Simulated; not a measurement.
# C5H5In: the cost of one run

The runs use an electronic-structure code, Gaussian basis; the settings change from run to run.

1 further run of the same task is left out (for a known fault of the program). Runs told in other sessions of the task aren't counted.

## (1) The molecule

The structure was relaxed beforehand with PBE0-D4 in a triple-zeta def2 set. In takes a core potential in def2 sets; no spin-orbit term is included.

11 atoms, charge 0, spin multiplicity 1.

Atoms are counted from 1 here; the program's logs count them from 0.

Bond lengths: C1–C2 1.210 Å, C1–H7 1.066 Å, C2–In3 2.092 Å, In3–C4 2.132 Å, In3–C5 2.091 Å, C4–H8 1.091 Å, C4–H9 1.089 Å, C4–H10 1.091 Å, C5–C6 1.210 Å, C6–H11 1.066 Å. Angles: C2–C1–H7 179.5°, C1–C2–In3 178.3°, C2–In3–C4 122.0°, C2–In3–C5 115.2°, C4–In3–C5 122.7°, In3–C4–H8 109.4°, In3–C4–H9 110.8°, In3–C4–H10 109.8°, H8–C4–H9 109.2°, H8–C4–H10 108.0°, H9–C4–H10 109.6°, In3–C5–C6 178.2°, C5–C6–H11 179.5°.

## (2) B3LYP/def2-TZVPD

Contents of in.yaml:

```yaml
crystal:
  periodic: [false, false, false]
  atoms:
    - {symbol: C, position_ang: [2.774629, -0.418036, -1.666768]}
    - {symbol: C, position_ang: [1.743559, -0.261028, -1.054084]}
    - {symbol: In, position_ang: [-0.009037, -0.001840, 0.058730]}
    - {symbol: C, position_ang: [-0.053935, -0.262713, 2.173870]}
    - {symbol: C, position_ang: [-1.701407, 0.523192, -1.052280]}
    - {symbol: C, position_ang: [-2.700277, 0.827377, -1.662859]}
    - {symbol: H, position_ang: [3.678922, -0.554401, -2.215465]}
    - {symbol: H, position_ang: [0.108151, -1.315505, 2.411947]}
    - {symbol: H, position_ang: [-1.012994, 0.052473, 2.582071]}
    - {symbol: H, position_ang: [0.748103, 0.315146, 2.634672]}
    - {symbol: H, position_ang: [-3.575704, 1.095344, -2.209834]}
basis:
  gaussian: {orbitals: def2-TZVPD}
hamiltonian: {xc: {name: B3LYP}}
```

Command:

```bash
> dft run in.yaml --threads 4 --pin off --events-out ev --progress --plain --max-ram 10444MiB
```

Q: Estimate wall time and peak memory on 4 threads of AMD EPYC 7B13, shared host.

About 3.8 s, with a peak of 0.65 GiB.
